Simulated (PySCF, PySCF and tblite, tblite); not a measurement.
# C3H6OSe: a scan of pseudorotation, part 2 of 3

PySCF and tblite. Atoms count from 0.

## (10) Shieldings, coordinate held at 107.5: BHandHLYP/pcSseg-1

The job: settings as JSON, then the geometry in Å.

```
{"job": {"kind": "nmr", "xc": "BHandHLYP", "basis": "pcSseg-1", "every": 2, "pop": false}, "charge": 0, "multiplicity": 1}
C     -0.367135    -0.891331    -0.404789
C     -1.218495     0.184690     0.251063
Se     0.066477     1.066609     1.445395
C      1.398756     0.601306     0.047241
O      0.854125    -0.333056    -0.830951
H     -0.182575    -1.707454     0.310592
H     -0.844042    -1.301379    -1.297827
H     -1.584674     0.913214    -0.473613
H     -2.043572    -0.227684     0.827134
H      2.283749     0.202919     0.563230
H      1.676059     1.502980    -0.509006
```

Output:

```text
coarse grid: 42888 points
cycle   1  E = -2594.2088822619  dE = -2.768e-01  |g| = 7.310e-01  |ddm| = 3.029e+00
cycle   2  E = -2594.2114429478  dE = -2.561e-03  |g| = 6.014e-01  |ddm| = 6.527e-01
cycle   3  E = -2594.2645230708  dE = -5.308e-02  |g| = 1.329e-01  |ddm| = 4.205e-01
cycle   4  E = -2594.2674195251  dE = -2.896e-03  |g| = 2.234e-02  |ddm| = 8.350e-02
cycle   5  E = -2594.2674874905  dE = -6.797e-05  |g| = 6.670e-03  |ddm| = 2.179e-02
cycle   6  E = -2594.2674979822  dE = -1.049e-05  |g| = 2.161e-03  |ddm| = 7.427e-03
cycle   7  E = -2594.2674990752  dE = -1.093e-06  |g| = 4.649e-04  |ddm| = 2.286e-03
final grid: 90144 points
cycle   8  E = -2594.2675112604  dE = -2.739e-08  |g| = 4.560e-04  |ddm| = 1.162e-03
cycle   9  E = -2594.2675112587  dE =  1.706e-09  |g| = 4.756e-04  |ddm| = 7.456e-04
cycle  10  E = -2594.2675112944  dE = -3.572e-08  |g| = 2.359e-05  |ddm| = 3.688e-04
cycle  11  E = -2594.2675112945  dE = -1.369e-10  |g| = 9.147e-06  |ddm| = 3.142e-05
converged SCF energy = -2594.2675112945

GIAO shielding tensors (ppm)
atom      isotropic    diamagn.    paramagn.     s11        s22        s33       span
  0 C      110.718     242.009    -131.291     66.421    115.397    150.336     83.915
  1 C      150.400     247.354     -96.954    119.951    158.077    173.173     53.221
  2 Se    1581.417    2999.206   -1417.790   1203.466   1315.827   2224.958   1021.492
  3 C      113.454     239.612    -126.159     57.168    110.588    172.605    115.438
  4 O      286.027     396.033    -110.006    194.667    265.310    398.104    203.436
  5 H       28.195      29.094      -0.899     22.969     26.097     35.519     12.550
  6 H       27.535      28.394      -0.859     22.113     26.172     34.321     12.208
  7 H       28.888      29.549      -0.662     22.218     26.278     38.167     15.948
  8 H       29.355      29.278       0.077     23.871     26.420     37.773     13.901
  9 H       26.661      27.848      -1.187     20.679     25.372     33.934     13.256
 10 H       26.605      27.972      -1.367     19.756     25.960     34.099     14.344
```

Run time: 7.6 s. Hardware: 1 thread of Intel Xeon 6975P-C, shared host; peak memory 0.8 GiB.

In short: HOMO -7.26 eV, LUMO 0.99 eV; dipole 1.07 D.

## (11) Shieldings, coordinate held at 180.2: BHandHLYP/pcSseg-1

The job: settings as JSON, then the geometry in Å.

```
{"job": {"kind": "nmr", "xc": "BHandHLYP", "basis": "pcSseg-1", "every": 2, "pop": false}, "charge": 0, "multiplicity": 1}
C     -0.353574    -0.917231    -0.393440
C     -1.143176     0.196661     0.298486
Se     0.126475     1.054101     1.529586
C      1.380705     0.576495     0.067133
O      1.046495    -0.704519    -0.308947
H     -0.539989    -1.888303     0.073684
H     -0.649334    -0.973319    -1.449470
H     -1.476579     0.956554    -0.410745
H     -1.999223    -0.185969     0.849844
H      2.413036     0.582015     0.414598
H      1.236908     1.318166    -0.732508
```

Output:

```text
coarse grid: 42888 points
cycle   1  E = -2594.2051273949  dE = -2.653e-01  |g| = 7.338e-01  |ddm| = 3.028e+00
cycle   2  E = -2594.2069946068  dE = -1.867e-03  |g| = 6.088e-01  |ddm| = 6.796e-01
cycle   3  E = -2594.2620551187  dE = -5.506e-02  |g| = 1.356e-01  |ddm| = 4.305e-01
cycle   4  E = -2594.2650663351  dE = -3.011e-03  |g| = 2.304e-02  |ddm| = 8.566e-02
cycle   5  E = -2594.2651426857  dE = -7.635e-05  |g| = 7.202e-03  |ddm| = 2.353e-02
cycle   6  E = -2594.2651554099  dE = -1.272e-05  |g| = 2.287e-03  |ddm| = 7.910e-03
cycle   7  E = -2594.2651566508  dE = -1.241e-06  |g| = 5.009e-04  |ddm| = 2.601e-03
final grid: 90144 points
cycle   8  E = -2594.2651533012  dE = -3.907e-08  |g| = 4.926e-04  |ddm| = 1.260e-03
cycle   9  E = -2594.2651532984  dE =  2.796e-09  |g| = 5.303e-04  |ddm| = 8.583e-04
cycle  10  E = -2594.2651533431  dE = -4.467e-08  |g| = 2.904e-05  |ddm| = 4.251e-04
cycle  11  E = -2594.2651533433  dE = -2.310e-10  |g| = 1.337e-05  |ddm| = 4.271e-05
converged SCF energy = -2594.2651533433

GIAO shielding tensors (ppm)
atom      isotropic    diamagn.    paramagn.     s11        s22        s33       span
  0 C      115.305     241.516    -126.211     70.212    112.328    163.374     93.162
  1 C      151.191     247.816     -96.625    112.872    164.980    175.720     62.848
  2 Se    1507.475    2998.482   -1491.007    927.719   1468.098   2126.609   1198.890
  3 C      108.491     242.439    -133.948     54.078    114.252    157.143    103.065
  4 O      261.745     396.107    -134.362    184.363    222.476    378.395    194.033
  5 H       27.879      28.697      -0.819     22.038     26.499     35.099     13.060
  6 H       27.856      28.792      -0.935     22.545     26.552     34.472     11.927
  7 H       28.715      29.939      -1.225     21.676     26.696     37.772     16.096
  8 H       29.009      29.198      -0.189     23.876     25.992     37.157     13.281
  9 H       26.554      27.924      -1.371     20.976     25.093     33.592     12.616
 10 H       27.025      28.870      -1.844     19.116     26.457     35.504     16.388
```

It took 7.7 s on 1 thread of Intel Xeon 6975P-C, shared host; peak memory 0.8 GiB.

This run: HOMO -7.28 eV, LUMO 0.95 eV; dipole 1.64 D.

## (12) Shieldings, coordinate held at 251.8: BHandHLYP/pcSseg-1

The job: settings as JSON, then the geometry in Å.

```
{"job": {"kind": "nmr", "xc": "BHandHLYP", "basis": "pcSseg-1", "every": 2, "pop": false}, "charge": 0, "multiplicity": 1}
C     -0.376297    -0.764640    -0.492707
C     -1.219654     0.132160     0.412332
Se    -0.027462     1.650848     0.804532
C      1.440707     0.475363     0.087180
O      0.929416    -0.799297     0.025185
H     -0.745508    -1.791657    -0.498066
H     -0.370624    -0.369086    -1.518890
H     -2.128300     0.482976    -0.072215
H     -1.461487    -0.364032     1.352422
H      2.300302     0.490774     0.755793
H      1.704585     0.878658    -0.901018
```

Output:

```text
coarse grid: 42888 points
cycle   1  E = -2594.2127822433  dE = -2.669e-01  |g| = 7.216e-01  |ddm| = 3.032e+00
cycle   2  E = -2594.2171264775  dE = -4.344e-03  |g| = 5.828e-01  |ddm| = 6.417e-01
cycle   3  E = -2594.2671854686  dE = -5.006e-02  |g| = 1.362e-01  |ddm| = 4.047e-01
cycle   4  E = -2594.2702120140  dE = -3.027e-03  |g| = 2.220e-02  |ddm| = 8.522e-02
cycle   5  E = -2594.2702839787  dE = -7.196e-05  |g| = 7.493e-03  |ddm| = 2.354e-02
cycle   6  E = -2594.2702977555  dE = -1.378e-05  |g| = 2.247e-03  |ddm| = 8.043e-03
cycle   7  E = -2594.2702988839  dE = -1.128e-06  |g| = 4.895e-04  |ddm| = 2.531e-03
final grid: 90144 points
cycle   8  E = -2594.2702704992  dE = -3.562e-08  |g| = 4.732e-04  |ddm| = 1.160e-03
cycle   9  E = -2594.2702704989  dE =  2.638e-10  |g| = 4.960e-04  |ddm| = 8.078e-04
cycle  10  E = -2594.2702705357  dE = -3.675e-08  |g| = 2.897e-05  |ddm| = 3.879e-04
cycle  11  E = -2594.2702705359  dE = -2.092e-10  |g| = 1.239e-05  |ddm| = 4.177e-05
converged SCF energy = -2594.2702705359

GIAO shielding tensors (ppm)
atom      isotropic    diamagn.    paramagn.     s11        s22        s33       span
  0 C      111.906     243.713    -131.806     69.321    107.973    158.424     89.103
  1 C      150.761     246.446     -95.684    114.877    161.935    175.472     60.595
  2 Se    1565.694    2998.829   -1433.135   1165.756   1309.736   2221.591   1055.835
  3 C      112.329     241.764    -129.434     59.415    108.319    169.254    109.839
  4 O      256.727     396.456    -139.729    200.268    230.678    339.236    138.968
  5 H       27.448      28.615      -1.167     22.180     26.012     34.153     11.973
  6 H       28.673      29.545      -0.872     23.121     26.765     36.133     13.012
  7 H       29.178      29.247      -0.069     23.405     26.637     37.492     14.087
  8 H       28.887      29.244      -0.357     22.237     26.357     38.068     15.831
  9 H       26.573      27.975      -1.402     20.917     25.331     33.469     12.552
 10 H       26.915      28.527      -1.612     19.773     25.898     35.075     15.302
```

It took 7.8 s on 1 thread of Intel Xeon 6975P-C, shared host; peak memory 0.79 GiB.

This run: HOMO -7.14 eV, LUMO 1.08 eV; dipole 1.45 D.

## (13) Shieldings, coordinate held at 324.1: BHandHLYP/pcSseg-1

The job: settings as JSON, then the geometry in Å.

```
{"job": {"kind": "nmr", "xc": "BHandHLYP", "basis": "pcSseg-1", "every": 2, "pop": false}, "charge": 0, "multiplicity": 1}
C     -0.457355    -0.765382    -0.593092
C     -1.121376     0.141872     0.427111
Se    -0.065647     1.796059     0.310052
C      1.416369     0.506894     0.099083
O      0.952008    -0.613596    -0.578345
H     -0.678434    -1.817569    -0.386410
H     -0.814231    -0.524454    -1.603575
H     -2.165533     0.333536     0.192743
H     -1.027293    -0.245396     1.442963
H      1.765318     0.246402     1.109977
H      2.232803     0.965413    -0.464769
```

Output:

```text
coarse grid: 42888 points
cycle   1  E = -2594.2054264678  dE = -2.688e-01  |g| = 7.367e-01  |ddm| = 3.030e+00
cycle   2  E = -2594.2072594202  dE = -1.833e-03  |g| = 6.123e-01  |ddm| = 6.660e-01
cycle   3  E = -2594.2626073010  dE = -5.535e-02  |g| = 1.327e-01  |ddm| = 4.276e-01
cycle   4  E = -2594.2654969008  dE = -2.890e-03  |g| = 2.270e-02  |ddm| = 8.345e-02
cycle   5  E = -2594.2655678314  dE = -7.093e-05  |g| = 6.735e-03  |ddm| = 2.201e-02
cycle   6  E = -2594.2655786265  dE = -1.080e-05  |g| = 2.190e-03  |ddm| = 7.499e-03
cycle   7  E = -2594.2655797677  dE = -1.141e-06  |g| = 4.701e-04  |ddm| = 2.335e-03
final grid: 90144 points
cycle   8  E = -2594.2656042185  dE = -2.909e-08  |g| = 4.552e-04  |ddm| = 1.141e-03
cycle   9  E = -2594.2656042173  dE =  1.255e-09  |g| = 4.766e-04  |ddm| = 7.575e-04
cycle  10  E = -2594.2656042528  dE = -3.554e-08  |g| = 2.398e-05  |ddm| = 3.686e-04
cycle  11  E = -2594.2656042530  dE = -1.660e-10  |g| = 1.078e-05  |ddm| = 3.519e-05
converged SCF energy = -2594.2656042530

GIAO shielding tensors (ppm)
atom      isotropic    diamagn.    paramagn.     s11        s22        s33       span
  0 C      111.759     241.359    -129.600     67.283    113.134    154.861     87.578
  1 C      150.557     247.955     -97.397    119.894    160.286    171.491     51.597
  2 Se    1548.374    2998.990   -1450.617   1077.498   1417.713   2149.909   1072.411
  3 C      110.792     240.489    -129.697     55.227    111.807    165.341    110.114
  4 O      287.233     396.098    -108.865    189.913    261.257    410.529    220.616
  5 H       27.566      28.415      -0.849     22.329     26.258     34.110     11.782
  6 H       28.006      28.870      -0.864     22.526     26.157     35.336     12.810
  7 H       29.216      29.233      -0.018     23.995     26.148     37.504     13.509
  8 H       28.802      29.877      -1.075     21.978     26.450     37.978     15.999
  9 H       26.678      28.420      -1.742     18.900     26.340     34.792     15.892
 10 H       26.573      27.680      -1.107     20.985     25.269     33.465     12.480
```

It took 7.9 s on 1 thread of Intel Xeon 6975P-C, shared host; peak memory 0.79 GiB.

In short: HOMO -7.33 eV, LUMO 0.94 eV; dipole 1.34 D.

## (14) Couplings, coordinate held at 0.2: B3LYP/pcseg-1+pcJ-1

The job: settings as JSON, then the geometry in Å.

```
{"job": {"kind": "j", "xc": "B3LYP", "basis": {"default": "pcseg-1", "H": "pcJ-1"}, "nuclei": ["H"], "every": 4, "pop": false}, "charge": 0, "multiplicity": 1}
C     -0.438933    -0.762697    -0.592948
C     -1.113051     0.179050     0.407760
Se    -0.035982     1.822998     0.389632
C      1.408522     0.497807     0.077731
O      0.906902    -0.391563    -0.845045
H     -0.465573    -1.789352    -0.204440
H     -0.944026    -0.743351    -1.562717
H     -2.142008     0.402091     0.134553
H     -1.083928    -0.221599     1.422783
H      1.634862     0.036920     1.050672
H      2.296296     0.972100    -0.338855
```

Output:

```text
coarse grid: 42888 points
cycle   1  E = -2594.3694849709  dE = -3.524e-01  |g| = 4.969e-01  |ddm| = 3.103e+00
cycle   2  E = -2594.2992925532  dE =  7.019e-02  |g| = 7.986e-01  |ddm| = 1.157e+00
cycle   3  E = -2594.4168457000  dE = -1.176e-01  |g| = 7.388e-02  |ddm| = 7.578e-01
cycle   4  E = -2594.4179911742  dE = -1.145e-03  |g| = 2.904e-02  |ddm| = 1.318e-01
cycle   5  E = -2594.4182050495  dE = -2.139e-04  |g| = 1.058e-02  |ddm| = 4.757e-02
cycle   6  E = -2594.4182347014  dE = -2.965e-05  |g| = 2.403e-03  |ddm| = 1.221e-02
cycle   7  E = -2594.4182360919  dE = -1.390e-06  |g| = 4.233e-04  |ddm| = 3.030e-03
final grid: 90144 points
cycle   8  E = -2594.4182127615  dE = -1.697e-08  |g| = 4.831e-04  |ddm| = 1.565e-03
cycle   9  E = -2594.4182127236  dE =  3.786e-08  |g| = 6.297e-04  |ddm| = 9.582e-04
cycle  10  E = -2594.4182128176  dE = -9.397e-08  |g| = 7.057e-05  |ddm| = 5.391e-04
cycle  11  E = -2594.4182128188  dE = -1.279e-09  |g| = 1.307e-05  |ddm| = 1.004e-04
cycle  12  E = -2594.4182128189  dE = -5.048e-11  |g| = 2.453e-06  |ddm| = 1.607e-05
converged SCF energy = -2594.4182128189

Indirect spin-spin couplings (Hz)
  i      j    bonds     total        FC       PSO       DSO        SD
  5 H    6 H    2     -9.708    -9.587     1.761    -1.882         -
  5 H    7 H    3      1.292     1.388     1.033    -1.128         -
  5 H    8 H    3     10.958    10.252    -0.177     0.883         -
  5 H   10 H    4     -1.326    -0.740     1.421    -2.008         -
  6 H    7 H    3      9.356     8.646    -0.088     0.797         -
  6 H    8 H    3     11.034    11.554     1.622    -2.141         -
  6 H    9 H    4     -0.892    -0.271     1.512    -2.133         -
  6 H   10 H    4     -1.067    -0.544     1.260    -1.784         -
  7 H    8 H    2    -10.754   -11.267     2.030    -1.518         -
  7 H    9 H    4     -1.171    -0.360     1.083    -1.894         -
  7 H   10 H    4     -0.866     0.416     1.223    -2.504         -
  8 H    9 H    4      0.809    -0.048    -0.706     1.564         -
  8 H   10 H    4     -1.256    -0.357     1.068    -1.967         -
  9 H   10 H    2     -5.576    -6.016     1.903    -1.462         -
```

Run time: 8.9 s. Hardware: 1 thread of Intel Xeon 6975P-C, shared host; peak memory 0.81 GiB.

Key values: HOMO -5.96 eV, LUMO -0.22 eV; dipole 1.60 D.

## (15) Couplings, coordinate held at 71.8: B3LYP/pcseg-1+pcJ-1

The job: settings as JSON, then the geometry in Å.

```
{"job": {"kind": "j", "xc": "B3LYP", "basis": {"default": "pcseg-1", "H": "pcJ-1"}, "nuclei": ["H"], "every": 4, "pop": false}, "charge": 0, "multiplicity": 1}
C     -0.328198    -0.817257    -0.440047
C     -1.253672     0.161834     0.280697
Se    -0.013846     1.363340     1.228732
C      1.405624     0.578236     0.038357
O      0.749829    -0.088007    -0.970021
H      0.034689    -1.581545     0.262372
H     -0.830127    -1.301638    -1.279591
H     -1.834087     0.756084    -0.425347
H     -1.915366    -0.330722     0.989992
H      2.007112    -0.089740     0.671127
H      2.022125     1.369458    -0.386539
```

Output:

```text
coarse grid: 42888 points
cycle   1  E = -2594.3769308510  dE = -3.555e-01  |g| = 4.821e-01  |ddm| = 3.102e+00
cycle   2  E = -2594.3136195457  dE =  6.331e-02  |g| = 7.669e-01  |ddm| = 1.110e+00
cycle   3  E = -2594.4218397191  dE = -1.082e-01  |g| = 7.238e-02  |ddm| = 7.220e-01
cycle   4  E = -2594.4229519675  dE = -1.112e-03  |g| = 2.753e-02  |ddm| = 1.280e-01
cycle   5  E = -2594.4231437889  dE = -1.918e-04  |g| = 1.047e-02  |ddm| = 4.651e-02
cycle   6  E = -2594.4231728761  dE = -2.909e-05  |g| = 2.359e-03  |ddm| = 1.211e-02
cycle   7  E = -2594.4231742193  dE = -1.343e-06  |g| = 4.161e-04  |ddm| = 3.099e-03
final grid: 90144 points
cycle   8  E = -2594.4231723322  dE = -2.072e-08  |g| = 4.895e-04  |ddm| = 1.617e-03
cycle   9  E = -2594.4231722954  dE =  3.685e-08  |g| = 6.276e-04  |ddm| = 1.117e-03
cycle  10  E = -2594.4231723911  dE = -9.575e-08  |g| = 7.041e-05  |ddm| = 6.186e-04
cycle  11  E = -2594.4231723924  dE = -1.297e-09  |g| = 1.218e-05  |ddm| = 8.666e-05
cycle  12  E = -2594.4231723925  dE = -3.001e-11  |g| = 2.757e-06  |ddm| = 1.432e-05
converged SCF energy = -2594.4231723925

Indirect spin-spin couplings (Hz)
  i      j    bonds     total        FC       PSO       DSO        SD
  5 H    6 H    2     -9.692    -9.587     1.747    -1.852         -
  5 H    7 H    3     12.234    12.838     1.757    -2.361         -
  5 H    8 H    3      5.474     4.812     0.049     0.613         -
  5 H    9 H    4      1.206     0.266    -0.849     1.789         -
  5 H   10 H    4     -1.261    -0.661     1.362    -1.963         -
  6 H    7 H    3      6.833     6.316     0.125     0.392         -
  6 H    8 H    3      0.594     0.524     0.805    -0.735         -
  6 H    9 H    4     -1.004    -0.532     1.283    -1.755         -
  6 H   10 H    4     -0.245     0.341     1.487    -2.073         -
  7 H    8 H    2     -9.013    -9.476     2.077    -1.613         -
  7 H    9 H    4     -0.726     0.267     1.238    -2.231         -
  7 H   10 H    4     -0.888    -0.293     0.658    -1.254         -
  8 H    9 H    4     -1.072    -0.452     0.688    -1.308         -
  8 H   10 H    4     -1.488    -0.223     1.232    -2.497         -
  9 H   10 H    2     -3.654    -4.058     1.943    -1.538         -
```

Wall time 9.5 s (1 thread of Intel Xeon 6975P-C, shared host); peak memory 0.74 GiB.

Key values: HOMO -5.82 eV, LUMO -0.10 eV; dipole 1.43 D.

## (16) Couplings, coordinate held at 144.1: B3LYP/pcseg-1+pcJ-1

The job: settings as JSON, then the geometry in Å.

```
{"job": {"kind": "j", "xc": "B3LYP", "basis": {"default": "pcseg-1", "H": "pcJ-1"}, "nuclei": ["H"], "every": 4, "pop": false}, "charge": 0, "multiplicity": 1}
C     -0.371881    -0.924076    -0.394806
C     -1.163734     0.197358     0.253860
Se     0.114970     0.966475     1.533668
C      1.382305     0.599607     0.063857
O      0.976400    -0.543986    -0.612591
H     -0.373913    -1.812358     0.251762
H     -0.798863    -1.197216    -1.365372
H     -1.432830     0.976171    -0.461702
H     -2.051324    -0.165815     0.765951
H      2.388133     0.451632     0.465514
H      1.373975     1.479281    -0.597550
```

Output:

```text
coarse grid: 42888 points
cycle   1  E = -2594.3690689690  dE = -3.546e-01  |g| = 5.010e-01  |ddm| = 3.103e+00
cycle   2  E = -2594.2989658282  dE =  7.010e-02  |g| = 8.003e-01  |ddm| = 1.154e+00
cycle   3  E = -2594.4171234834  dE = -1.182e-01  |g| = 6.829e-02  |ddm| = 7.540e-01
cycle   4  E = -2594.4180987791  dE = -9.753e-04  |g| = 2.694e-02  |ddm| = 1.204e-01
cycle   5  E = -2594.4182793363  dE = -1.806e-04  |g| = 1.017e-02  |ddm| = 4.403e-02
cycle   6  E = -2594.4183068208  dE = -2.748e-05  |g| = 2.205e-03  |ddm| = 1.163e-02
cycle   7  E = -2594.4183080008  dE = -1.180e-06  |g| = 3.780e-04  |ddm| = 2.901e-03
final grid: 90144 points
cycle   8  E = -2594.4183395476  dE = -2.360e-08  |g| = 4.137e-04  |ddm| = 1.456e-03
cycle   9  E = -2594.4183395256  dE =  2.194e-08  |g| = 5.157e-04  |ddm| = 9.005e-04
cycle  10  E = -2594.4183395904  dE = -6.482e-08  |g| = 4.542e-05  |ddm| = 4.612e-04
cycle  11  E = -2594.4183395910  dE = -5.557e-10  |g| = 8.218e-06  |ddm| = 6.313e-05
converged SCF energy = -2594.4183395910

Indirect spin-spin couplings (Hz)
  i      j    bonds     total        FC       PSO       DSO        SD
  5 H    6 H    2    -10.049    -9.979     1.744    -1.814         -
  5 H    7 H    3     13.267    13.873     1.765    -2.371         -
  5 H    8 H    3      5.725     5.048     0.052     0.625         -
  5 H    9 H    4     -0.762    -0.483     0.802    -1.080         -
  6 H    7 H    3      7.433     6.908     0.098     0.426         -
  6 H    8 H    3      0.634     0.559     0.794    -0.718         -
  6 H    9 H    4     -0.988    -0.368     1.509    -2.129         -
  6 H   10 H    4     -0.942    -0.772     0.757    -0.927         -
  7 H    8 H    2    -10.672   -11.142     2.050    -1.580         -
  7 H    9 H    4     -1.272    -0.369     1.102    -2.006         -
  7 H   10 H    4      0.723    -0.004    -0.578     1.305         -
  8 H    9 H    4     -1.368    -0.098     1.197    -2.467         -
  8 H   10 H    4     -1.456    -0.546     1.080    -1.989         -
  9 H   10 H    2     -5.089    -5.588     1.872    -1.373         -
```

Run time: 8.9 s. Hardware: 1 thread of Intel Xeon 6975P-C, shared host; peak memory 0.81 GiB.

In short: HOMO -6.03 eV, LUMO -0.24 eV; dipole 1.31 D.

(Part 2 of 3 ends here.)
